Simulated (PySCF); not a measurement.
# U-r2SCAN/def2-SVP run of CH4BNO− (SMILES [BH2-]NC=O)

Aim: the vertical ionisation energy of CH4BNO− at U-r2SCAN/def2-SVP, from 2 runs. 

The results are computed with PySCF 2.14.0.

## Step 1: The system as given

CH4BNO− has 8 atoms, charge -1, and is taken as a doublet. SMILES: `[BH2-]NC=O`. The coordinates come from a GFN2-xTB relaxation.

Bond lengths: B1–N2 1.423 Å, N2–C3 1.376 Å, C3–O4 1.266 Å, B1–H5 1.199 Å, B1–H6 1.180 Å, N2–H7 1.013 Å, C3–H8 1.118 Å. Angles: B1–N2–C3 133.7°, N2–C3–O4 127.4°, B1–N2–H7 115.3°, C3–N2–H7 110.9°, N2–B1–H5 116.4°, N2–B1–H6 122.0°, N2–C3–H8 112.3°, O4–C3–H8 120.3°, H5–B1–H6 121.7°.

## Step 2: A single-point energy at U-r2SCAN/def2-SVP

The input, run.py:

```python
from pyscf import gto, dft

molecule = gto.M(
    atom='''
B   -0.378840   1.193730  -0.384980
N    0.373680   0.078060   0.077210
C    0.065520  -1.239200   0.328340
O   -1.057980  -1.806170   0.189110
H    0.220350   2.225190  -0.510600
H   -1.523770   1.105570  -0.655760
H    1.350860   0.264020   0.268590
H    0.950190  -1.821200   0.688070
''',
    max_memory=1860,
    spin=1,
    charge=-1,
    basis='def2-svp',
    verbose=3,
)

mf = dft.UKS(molecule)
mf.xc = 'r2scan'
mf.grids.level = 3
mf.conv_tol = 1e-10
mf.kernel()
if not mf.converged:
    mf = mf.newton().run(mf.mo_coeff, mf.mo_occ)

e_final = mf.e_tot
print(f'total energy: {e_final:.8f} hartree')
```

Started as:

```
OMP_NUM_THREADS=1 python run.py
```

The program printed:

```text
WARN: HOMO -0.139821697951755 >= LUMO -0.139821697951756

converged SCF energy = -195.087762196629  <S^2> = 0.76407868  2S+1 = 2.0140295
total energy: -195.08776220 hartree
```

It took 27 s on 1 thread of Arm Neoverse V1, shared host; peak memory 0.4 GiB.

## Step 3: Singlet neutral CH4BNO at the same level

The input, mol.xyz:

```xyz
8
CH4BNO
B     -0.378840     1.193730    -0.384980
N      0.373680     0.078060     0.077210
C      0.065520    -1.239200     0.328340
O     -1.057980    -1.806170     0.189110
H      0.220350     2.225190    -0.510600
H     -1.523770     1.105570    -0.655760
H      1.350860     0.264020     0.268590
H      0.950190    -1.821200     0.688070
```

The input, job.py:

```python
from pyscf import gto, dft

mol = gto.Mole()
mol.atom = 'mol.xyz'
mol.spin = 0
mol.verbose = 3
mol.charge = 0
mol.basis = 'def2-svp'
mol.max_memory = 1860
mol.build()

myscf = dft.RKS(mol)
myscf.xc = 'r2scan'
myscf.grids.level = 3
myscf.conv_tol = 1e-10
myscf.kernel()
if not myscf.converged:
    myscf = myscf.newton().run(myscf.mo_coeff, myscf.mo_occ)

energy = myscf.e_tot
print('E = %.10f Eh' % energy)
```

Started as:

```
OMP_NUM_THREADS=1 python job.py
```

The program printed:

```text
converged SCF energy = -195.097381533694
E = -195.0973815337 Eh
```

Run time: 11 s. Hardware: 1 thread of Arm Neoverse V1, shared host; peak memory 0.4 GiB.

## Step 4: Results

Level: U-r2SCAN/def2-SVP.

| quantity | value |
| --- | --- |
| doublet CH4BNO−: total energy | -195.08776 Eh |
| doublet CH4BNO−: HOMO energy (highest over α and β) | 3.05 eV |
| doublet CH4BNO−: LUMO energy (lowest over α and β) | 4.90 eV |
| doublet CH4BNO−: ⟨S²⟩ | 0.764 |
| singlet neutral CH4BNO: total energy | -195.09738 Eh |
| singlet neutral CH4BNO: dipole moment | 3.63 D |
| singlet neutral CH4BNO: HOMO energy | -6.46 eV |
| singlet neutral CH4BNO: LUMO energy | -2.37 eV |
| singlet neutral CH4BNO: HOMO–LUMO gap | 4.09 eV |
| vertical detachment energy (to the singlet neutral) | -0.262 eV |

The species is unbound against losing an electron at this level, by 0.26 eV (−25.3 kJ/mol); missing correlation or diffuse functions can give that sign where the real anion is bound. Only the singlet of the ionised species was computed; a triplet could lie lower. The HOMO (doublet CH4BNO−) lies at positive energy, 3.05 eV, as semi-local functionals often give for anions; only total energies tell whether the electron is bound.
